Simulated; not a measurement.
**Cs3Ge8: one candidate of a structure search**

The task: take a trial cell of Cs3Ge8 to zero force and stress.

Method: DFT PBE, scalar-relativistic, plane waves, PAW.

## (1) Starting point

Symmetry: Im-3m, No. 229, cubic system. Conventional cell: a = 7.570 Å, b = 7.570 Å, c = 7.570 Å, α = 90.00°, β = 90.00°, γ = 90.00°. Cs (site symmetry 4/mmm) has 8 Ge at 3.09 Å as nearest neighbours. Ge (site symmetry 3m) has 4 Ge at 2.40 Å as nearest neighbours.

As a file:

```cif
data_structure
_symmetry_space_group_name_H-M 'Im-3m'
_symmetry_Int_Tables_number 229
_cell_length_a 7.5697
_cell_length_b 7.5697
_cell_length_c 7.5697
_cell_angle_alpha 90.000
_cell_angle_beta 90.000
_cell_angle_gamma 90.000
_cell_volume 433.74
loop_
_atom_site_label
_atom_site_type_symbol
_atom_site_symmetry_multiplicity
_atom_site_Wyckoff_symbol
_atom_site_fract_x
_atom_site_fract_y
_atom_site_fract_z
_atom_site_occupancy
Cs1 Cs 6 b 0.50000 0.00000 0.00000 1
Ge1 Ge 16 f 0.15860 0.15860 0.15860 1
```

Recipe of the guess: 4-connected net of one element, guests in its cages (Im-3m, No. 229). Lengths come from tabulated atomic sizes and are only a guess.

## (2) A first look at the guess

File input.yaml:

```yaml
crystal:
  lattice:
    - [-3.78484301, 3.78484301, 3.78484301]
    - [3.78484301, -3.78484301, 3.78484301]
    - [3.78484301, 3.78484301, -3.78484301]
  atoms:
    - { symbol: Cs, position: [0.0, 0.5, 0.5] }
    - { symbol: Cs, position: [0.5, 0.0, 0.5] }
    - { symbol: Cs, position: [0.5, 0.5, 0.0] }
    - { symbol: Ge, position: [0.31719804, 0.31719804, 0.31719804] }
    - { symbol: Ge, position: [0.0, 0.0, 0.68280196] }
    - { symbol: Ge, position: [0.0, 0.68280196, 0.0] }
    - { symbol: Ge, position: [0.68280196, 0.0, 0.0] }
    - { symbol: Ge, position: [0.68280196, 0.68280196, 0.68280196] }
    - { symbol: Ge, position: [0.0, 0.0, 0.31719804] }
    - { symbol: Ge, position: [0.0, 0.31719804, 0.0] }
    - { symbol: Ge, position: [0.31719804, 0.0, 0.0] }
basis:
  ecutwfc: 420
kpoints:
  mp_grid: { grid: [4, 4, 4] }
hamiltonian:
  xc: pbe
scf:
  occupations: { method: gaussian, width: 0.1 }
  lower_state_search: "off"
output:
  forces: true
  stress: true
  eigenvalues: true
```

Run with:

```bash
$ dft run input.yaml --threads 1 --pin off --max-ram 2560MiB --backend cpu --events-out ev --progress --plain --runs-dir out
```

What it wrote, cut to the lines that bear on the results:

```text
[...]
SCF converged after 8 iterations
Free energy (F): -51364.209228 eV
[...]
E sigma→0 (E₀):  -51364.183752 eV
Entropy (-TS):   -0.050953 eV (-4.632 meV/atom)
Fermi energy:    13.887571 eV
[...]
--- Forces (eV/Å), atoms counted from 1 ---
  atom   1  Cs     0.00000000    -0.00000000    -0.00000000
  atom   2  Cs     0.00000000    -0.00000000     0.00000000
  atom   3  Cs     0.00000000    -0.00000000     0.00000000
  atom   4  Ge     0.65713790     0.65713790     0.65713790
  atom   5  Ge    -0.65713790    -0.65713790     0.65713790
  atom   6  Ge    -0.65713790     0.65713790    -0.65713790
  atom   7  Ge     0.65713790    -0.65713790    -0.65713790
  atom   8  Ge    -0.65713790    -0.65713790    -0.65713790
[...]
--- Stress (GPa, compression-positive) ---
       31.450728      -0.000000      -0.000000
       -0.000000      31.450728       0.000000
       -0.000000      -0.000000      31.450728
  P = ⅓ Tr σ = 31.4507 GPa (314.507 kbar)
--- Band table (eV; the first three rows and the last of 8) ---
[...]
```

Wall time 30 s (1 thread of Intel Xeon at 2.50GHz (Skylake/Cascade Lake), shared host); peak memory 0.54 GiB.

The probe gives pressure 31.5 GPa, largest force 1.14 eV/Å, gap on this mesh none (metal). A cheap, loose relaxation comes first.

## (3) Rough relaxation on the coarse mesh

Edit input.yaml of step 2 so:

```diff
@@ -30 +30,6 @@
   eigenvalues: true
+relax:
+  adjacent_minimum: "off"
+  f_tol: 0.04
+  max_steps: 70
+  cell: { stress_tol: 0.4 }
```

Run with:

```bash
$ dft run input.yaml --threads 1 --pin off --max-ram 2560MiB --backend cpu --events-out ev --progress --plain --runs-dir out
```

What it wrote:

```text
Warning: RAYON_NUM_THREADS=1 ignored (pool sized by the plan → 1); use --threads N
Engine: dft, x86_64-unknown-linux-gnu
Pseudopotentials: kind: paw
Pseudopotential: Cs, paw, valence charge 9, recommended cutoff 420 eV (normal), Cs.paw
Pseudopotential: Ge, paw, valence charge 14, recommended cutoff 420 eV (normal), Ge.paw
Functional definition: PBE
  parameter kappa = 0.804
  parameter beta = 0.06672455060314922
  exchange = pbe_x(kappa = kappa, mu = beta*pi^2/3)
  correlation = pbe_c(beta = beta)
Crystal: 11 atoms, lattice volume = 216.872 Å³
Basis set: ecut = 420 eV, 4213 PW (Γ), exchange–correlation on 90×90×90 points (8 copies of the dense FFT grid, shifted against one another)
Bands: 84, of which v1, the nominal top of the filled ones, is band 70 counted from 1 (69 counted from 0)
Symmetry: 48 space group operations
Space group: Im-3m (ITA 229), of the structure as read, at distance tolerance 6.0e-5 Å
k-points: 8 of 64
Non-local potential: Cs, projectors of the file, l = 0: 3, l = 1: 2, l = 2: 2, l = 3: 2
Non-local potential: Ge, projectors of the file, l = 0: 2, l = 1: 2, l = 2: 3, l = 3: 1
PAW form: soft (Blöchl's): semilocal exchange-correlation on the pseudo side does not see the compensation charge
PAW one-centre angular grid: Cs, 194 points (default); XC on 64 Gauss nodes
PAW one-centre angular grid: Ge, 590 points (default); XC on 64 Gauss nodes
Initial density: superposition of atomic densities (neutral atoms: chi_scale 0, normalization atom), corrected by the library's trained network
Initial wavefunctions: pseudopotential atomic-orbital guess
Functional: x = pbe(κ = 0.804, μ = 0.2195149727645171), c = pbe(β = 0.06672455060314922)
SCF iter   1: F=—  HF=-51364.217422 eV  |F-HF|=—  |Δ(HF+E_count)|=         —  Δρ=3.00e-3  dr2=4.04e-2  ethr=1.77e-3  ⟨swp⟩=6.9  Hψ=2605  notcnv=0  defer=2
preconditioner: auto → Kerker (q_TF=auto, 2.533 Å⁻¹)  [metal: Δε(μ)=0.022 eV  Ē_g=20.790 eV  σ=0.100 eV  W_gap=0.13  n_scr=54 (ndim 8)  ℏωp=29.7 eV  f_vac=0.000  D(μ)=10.15/eV (n_scr^D=86)]
SCF iter   2: F=—  HF=-51364.211374 eV  |F-HF|=—  |Δ(HF+E_count)|=   6.05e-3  Δρ=2.22e-3  dr2=1.92e-2  ethr=2.91e-5  ⟨swp⟩=2.1  Hψ=1145  notcnv=0  defer=2
SCF iter   3: F=—  HF=-51364.211239 eV  |F-HF|=—  |Δ(HF+E_count)|=   1.35e-4  Δρ=9.92e-4  dr2=2.80e-3  ethr=1.38e-5  ⟨swp⟩=2.0  Hψ=1179  notcnv=0  defer=2
SCF iter   4: F=—  HF=-51364.209373 eV  |F-HF|=—  |Δ(HF+E_count)|=   1.87e-3  Δρ=4.92e-4  dr2=2.42e-4  ethr=2.01e-6  ⟨swp⟩=2.0  Hψ=1178  notcnv=0  defer=2
SCF iter   5: F=—  HF=-51364.209178 eV  |F-HF|=—  |Δ(HF+E_count)|=   1.96e-4  Δρ=1.04e-4  dr2=4.10e-5  ethr=1.74e-7  ⟨swp⟩=2.0  Hψ=1179  notcnv=0  defer=2
SCF iter   6: F=—  HF=-51364.209231 eV  |F-HF|=—  |Δ(HF+E_count)|=   5.32e-5  Δρ=4.44e-5  dr2=5.84e-6  ethr=2.95e-8  ⟨swp⟩=2.0  Hψ=1179  notcnv=0  defer=2
SCF iter   7: F=—  HF=-51364.209229 eV  |F-HF|=—  |Δ(HF+E_count)|=   1.89e-6  Δρ=2.15e-5  dr2=7.35e-7  ethr=4.20e-9  ⟨swp⟩=3.0  Hψ=1224  notcnv=0  defer=2
SCF iter   8: F=-51364.209228 eV  HF=-51364.209228 eV  |F-HF|=8.37e-8  |Δ(HF+E_count)|=   4.19e-7  Δρ=5.67e-6  dr2=4.55e-8  ethr=7.19e-11  ⟨swp⟩=8.0  Hψ=3173  notcnv=0
SCF 1 converged in 8 iterations: F = -51364.209228 eV  dr2 = 4.55e-8
relax step   1: F+E_penalty+E_count = -51364.20922830 eV  Δ(F+E_penalty+E_count) = +0.000e0 eV  max|allowed force component| = 6.571e-1 eV/Å  Δτ_max = 0.0000 Å  P = +31.451 GPa  Ω = 216.872 Å³  (8 SCF iters, dr2 threshold 1.00e-7 eV, accepted)
[... from here on, the SCF cycles and remarks between the steps are left out ...]
relax step   2: F+E_penalty+E_count = -51368.96545993 eV  Δ(F+E_penalty+E_count) = -4.756e0 eV  max|allowed force component| = 1.624e-1 eV/Å  Δτ_max = 0.0084 Å  P = +15.448 GPa  Ω = 250.259 Å³  energy of the carried Pulay correction = -5.197e-3 eV  (7 SCF iters, dr2 threshold 1.10e-6 eV, accepted)
relax step   3: F+E_penalty+E_count = -51371.21815656 eV  Δ(F+E_penalty+E_count) = -2.253e0 eV  max|allowed force component| = 1.427e-2 eV/Å  Δτ_max = 0.0051 Å  P = +5.236 GPa  Ω = 286.804 Å³  energy of the carried Pulay correction = -1.010e-2 eV  (6 SCF iters, dr2 threshold 1.10e-6 eV, accepted)
relax step   4: F+E_penalty+E_count = -51371.64842994 eV  Δ(F+E_penalty+E_count) = -4.303e-1 eV  max|allowed force component| = 5.191e-2 eV/Å  Δτ_max = 0.0098 Å  P = +0.737 GPa  Ω = 310.461 Å³  energy of the carried Pulay correction = -1.292e-2 eV  (6 SCF iters, dr2 threshold 1.10e-6 eV, accepted)
relax step   5: F+E_penalty+E_count = -51371.66326717 eV  Δ(F+E_penalty+E_count) = -1.484e-2 eV  max|allowed force component| = 4.745e-2 eV/Å  Δτ_max = 0.0063 Å  P = -0.012 GPa  Ω = 315.159 Å³  energy of the carried Pulay correction = -1.345e-2 eV  (5 SCF iters, dr2 threshold 1.10e-6 eV, accepted)
relax step   6: F+E_penalty+E_count = -51371.67980225 eV  Δ(F+E_penalty+E_count) = -1.654e-2 eV  max|allowed force component| = 5.897e-2 eV/Å  Δτ_max = 0.0251 Å  P = +0.178 GPa  Ω = 315.349 Å³  energy of the carried Pulay correction = -1.348e-2 eV  (7 SCF iters, dr2 threshold 1.41e-7 eV, accepted)
relax step   7: F+E_penalty+E_count = -51371.45344131 eV  Δ(F+E_penalty+E_count) = +2.264e-1 eV  max|allowed force component| = 4.265e-1 eV/Å  Δτ_max = 0.1234 Å  P = +2.477 GPa  Ω = 317.245 Å³  energy of the carried Pulay correction = -1.369e-2 eV  (7 SCF iters, dr2 threshold 2.17e-7 eV, rejected (line search))
relax step   8: F+E_penalty+E_count = -51371.71225741 eV  Δ(F+E_penalty+E_count) = -3.246e-2 eV  max|allowed force component| = 6.193e-2 eV/Å  Δτ_max = 0.0279 Å  P = -0.178 GPa  Ω = 319.334 Å³  energy of the carried Pulay correction = -1.392e-2 eV  (8 SCF iters, accepted)
relax step   9: F+E_penalty+E_count = -51371.54053836 eV  Δ(F+E_penalty+E_count) = +1.717e-1 eV  max|allowed force component| = 2.984e-1 eV/Å  Δτ_max = 0.0975 Å  P = +0.476 GPa  Ω = 328.103 Å³  energy of the carried Pulay correction = -1.487e-2 eV  (7 SCF iters, dr2 threshold 2.40e-7 eV, rejected (line search))
relax step  10: F+E_penalty+E_count = -51371.70775061 eV  Δ(F+E_penalty+E_count) = +4.507e-3 eV  max|allowed force component| = 7.251e-2 eV/Å  Δτ_max = 0.0363 Å  P = +0.044 GPa  Ω = 321.771 Å³  energy of the carried Pulay correction = -1.419e-2 eV  (8 SCF iters, rejected (line search))
relax step  11: F+E_penalty+E_count = -51371.71962848 eV  Δ(F+E_penalty+E_count) = -7.371e-3 eV  max|allowed force component| = 1.017e-3 eV/Å  Δτ_max = 0.0160 Å  P = -0.055 GPa  Ω = 320.110 Å³  energy of the carried Pulay correction = -1.400e-2 eV  (7 SCF iters, accepted)
relax step  12: F+E_penalty+E_count = -51372.01954849 eV  Δ(F+E_penalty+E_count) = -2.999e-1 eV  max|allowed force component| = 5.910e-3 eV/Å  Δτ_max = 0.0000 Å  P = +1.681 GPa  Ω = 320.110 Å³  stress off target by 1.68e0 GPa  SCF on the basis re-selected at this cell (its energy is not comparable with the rows above)  (9 SCF iters)
relax step  13: F+E_penalty+E_count = -51372.09318472 eV  Δ(F+E_penalty+E_count) = -7.364e-2 eV  max|allowed force component| = 4.057e-3 eV/Å  Δτ_max = 0.0172 Å  P = +0.961 GPa  Ω = 329.121 Å³  energy of the carried Pulay correction = -9.999e-4 eV  (6 SCF iters, dr2 threshold 1.10e-6 eV, accepted)
relax step  14: F+E_penalty+E_count = -51372.13913119 eV  Δ(F+E_penalty+E_count) = -4.595e-2 eV  max|allowed force component| = 2.278e-2 eV/Å  Δτ_max = 0.0245 Å  P = +0.160 GPa  Ω = 342.057 Å³  energy of the carried Pulay correction = -3.212e-3 eV  (6 SCF iters, dr2 threshold 1.10e-6 eV, accepted)
relax step  15: F+E_penalty+E_count = -51372.14120400 eV  Δ(F+E_penalty+E_count) = -2.073e-3 eV  max|allowed force component| = 2.277e-2 eV/Å  Δτ_max = 0.0000 Å  P = +0.145 GPa  Ω = 342.057 Å³  stress off target by 1.45e-1 GPa  SCF on the basis re-selected at this cell (its energy is not comparable with the rows above)  (8 SCF iters)
basis re-selected at this cell: Δ(F+E_penalty+E_count) = -2.073e-3 eV, ΔP = -0.015 GPa vs the last step (what re-selecting the basis moved, of the pressure what is left beyond the Pulay correction that the steps carried, after the strain that the cell walked since its last selection, with what the two solves' SCF thresholds leave and, on support functions, any second-order correction that the steps lacked; it is no measure of the basis error at this ecutwfc). The dense FFT grid was sized anew with the basis: this SCF ran on 54×54×54 points, the steps before it on 50×50×50, so part of this shift can come from that change (see relax.cell in the input reference). This SCF's stress stands 1.45e-1 GPa from its target on what of the cell is left free (relax.cell.stress_tol is 4.00e-1 GPa) and its largest allowed force component is 2.28e-2 eV/Å (relax.f_tol is 4.00e-2 eV/Å): within both
SCF converged after 8 iterations
Free energy (F): -51372.141204 eV
Harris-Foulkes:  -51372.141204 eV  (|F-HF|=7.13e-10)
Internal energy: -51372.098087 eV  (E = F + TS)
E sigma→0 (E₀):  -51372.119645 eV
Entropy (-TS):   -0.043117 eV (-3.920 meV/atom)
Fermi energy:    7.632108 eV
--- Per-component energies (eV) ---
  E_band       = -1408.660306
  E_kinetic    = 1311.287726
  E_local      = -24204.604021  (includes V_loc(G=0)·N_el)
  E_nonlocal   = 3420.165323
  E_hartree    = 10745.123663
  E_xc         = -1126.178812
  E_vxc        = -893.825415  (∫ρ·V_xc dr)
  E_paw        = -31340.567010  (= ΣΔE_a)
  E_vpaw       = -2531.926826  (= ΣTr[D̂ρ^β])
  E_aug_tail   = 0.002289  (compensation charges beyond the density's cutoff)
  E_ewald      = -10177.327244
  E_smearing   = -0.043117  (= −TS)
  E_closure    = -0.000000  (closes the sum)
  Σ components = -51372.141204   (vs F -51372.141204, Δ=0.00e0)
--- Forces (eV/Å), atoms counted from 1 ---
  atom   1  Cs     0.00000000     0.00000000    -0.00000000
  atom   2  Cs    -0.00000000     0.00000000    -0.00000000
  atom   3  Cs    -0.00000000    -0.00000000    -0.00000000
  atom   4  Ge    -0.02276973    -0.02276973    -0.02276973
  atom   5  Ge     0.02276973     0.02276973    -0.02276973
  atom   6  Ge     0.02276973    -0.02276973     0.02276973
  atom   7  Ge    -0.02276973     0.02276973     0.02276973
  atom   8  Ge     0.02276973     0.02276973     0.02276973
  atom   9  Ge    -0.02276973    -0.02276973     0.02276973
  atom  10  Ge    -0.02276973     0.02276973    -0.02276973
  atom  11  Ge     0.02276973    -0.02276973    -0.02276973
  max |Σ_I F_I| component: 7.29e-17 eV/Å
--- Stress (GPa, compression-positive) ---
        0.144630      -0.000000       0.000000
       -0.000000       0.144630      -0.000000
       -0.000000      -0.000000       0.144630
  P = ⅓ Tr σ = 0.1446 GPa (1.446 kbar)
--- Band table (eV; the first three rows and the last of 8) ---
  k-point 0: bands = ["-17.2131", "-17.2131", "-17.2115", "-17.2115", "-17.2115", "-17.1732", "-17.1553", "-17.1553", "-17.1460", "-17.1460", "-17.1460", "-17.1420", "-17.1420", "-17.1420", "-17.1054", "-17.1054", "-17.1054", "-17.1013", "-17.1013", "-17.1013", "-17.0933", "-17.0933", "-17.0933", "-17.0918", "-17.0918", "-17.0918", "-17.0876", "-17.0876", "-17.0876", "-17.0572", "-17.0572", "-17.0572", "-17.0512", "-17.0512", "-17.0318", "-17.0103", "-17.0103", "-17.0073", "-17.0073", "-17.0073", "-15.3464", "-15.2917", "-15.2917", "-4.0319", "-2.7599", "-2.7599", "-2.7599", "-2.5171", "-2.5171", "-2.5171", "-2.0294", "-2.0294", "-2.0294", "-0.7542", "-0.7542", "-0.7542", "-0.3542", "-0.3542", "-0.3542", "3.1412", "4.1309", "4.2093", "4.2093", "5.4944", "5.4944", "5.4944", "6.8911", "6.8911", "6.8911", "7.8859", "7.8859", "7.8859", "9.3822", "9.3822", "9.4415", "9.4415", "9.4415", "9.8912", "9.8912", "9.8912", "9.9056", "10.2339", "10.2339", "10.2339"]
[... 3 lines left out ...]
--- Relaxed structure (13 steps of the walk, 10 accepted, 2 SCFs on fresh bases) ---
  F+E_penalty+E_count = -51372.14120400 eV   max|allowed force component| = 2.277e-2 eV/Å   (the final SCF, on the basis selected at the relaxed cell)
  cell:  # Å, volume = 342.0566 Å³
    - [-4.4056771429894, 4.4056771429894, 4.4056771429894]
    - [4.4056771429894, -4.4056771429894, 4.4056771429894]
    - [4.4056771429894, 4.4056771429894, -4.4056771429894]
  atoms:
    - { symbol: Cs, position: [-1.510419943154908e-19, 0.5, 0.5] }
    - { symbol: Cs, position: [0.5, 1.7187537284176642e-19, 0.5] }
    - { symbol: Cs, position: [0.5, 0.5, 6.250013557882392e-20] }
    - { symbol: Ge, position: [0.2983699842121503, 0.2983699842121503, 0.2983699842121503] }
    - { symbol: Ge, position: [0.0, 0.0, 0.70163001578785] }
    - { symbol: Ge, position: [0.0, 0.70163001578785, 0.0] }
    - { symbol: Ge, position: [0.70163001578785, 0.0, 0.0] }
    - { symbol: Ge, position: [0.70163001578785, 0.70163001578785, 0.70163001578785] }
    - { symbol: Ge, position: [0.0, 0.0, 0.2983699842121503] }
    - { symbol: Ge, position: [0.0, 0.2983699842121503, 0.0] }
    - { symbol: Ge, position: [0.2983699842121503, 0.0, 0.0] }
```

It took 8.6 min on 1 thread of Intel Xeon at 2.50GHz (Skylake/Cascade Lake), shared host; peak memory 0.72 GiB.

Relaxation path:

```csv
step,E - E(step 1) (eV/cell),largest force component (eV/Å),pressure (GPa),volume (Å³)
1,0.0000,0.6571,31.45,216.87
2,-4.7562,0.1624,15.45,250.26
3,-7.0089,0.0143,5.24,286.80
4,-7.4392,0.0519,0.74,310.46
5,-7.4540,0.0475,-0.01,315.16
6,-7.4706,0.0590,0.18,315.35
7,-7.2442,0.4265,2.48,317.24
8,-7.5030,0.0619,-0.18,319.33
9,-7.3313,0.2984,0.48,328.10
10,-7.4985,0.0725,0.04,321.77
11,-7.5104,0.0010,-0.05,320.11
12,-7.8103,0.0059,1.68,320.11
13,-7.8840,0.0041,0.96,329.12
14,-7.9299,0.0228,0.16,342.06
15,-7.9320,0.0228,0.14,342.06
```

Step 1 is the start. Steps 12, 15 each repeat the geometry before them on a plane-wave basis chosen anew, so the energy can jump there without any move. Steps 7, 9, 10 were tried and not accepted.

Lengths and angles in the start's conventional setting:

|  | before | after | change |
| --- | --- | --- | --- |
| a (Å) | 7.570 | 8.811 | +16.4 % |
| b (Å) | 7.570 | 8.811 | +16.4 % |
| c (Å) | 7.570 | 8.811 | +16.4 % |
| volume (Å³/atom) | 19.72 | 31.10 | +57.7 % |
| shortest distance (Å) | 2.397 | 2.629 | +9.7 % |
| space group (0.01 Å) | Im-3m | Im-3m | same |

Forces and stress were held to the start's 48 operations: a distortion of lower symmetry was not tested.

[end of part 1 of 3]
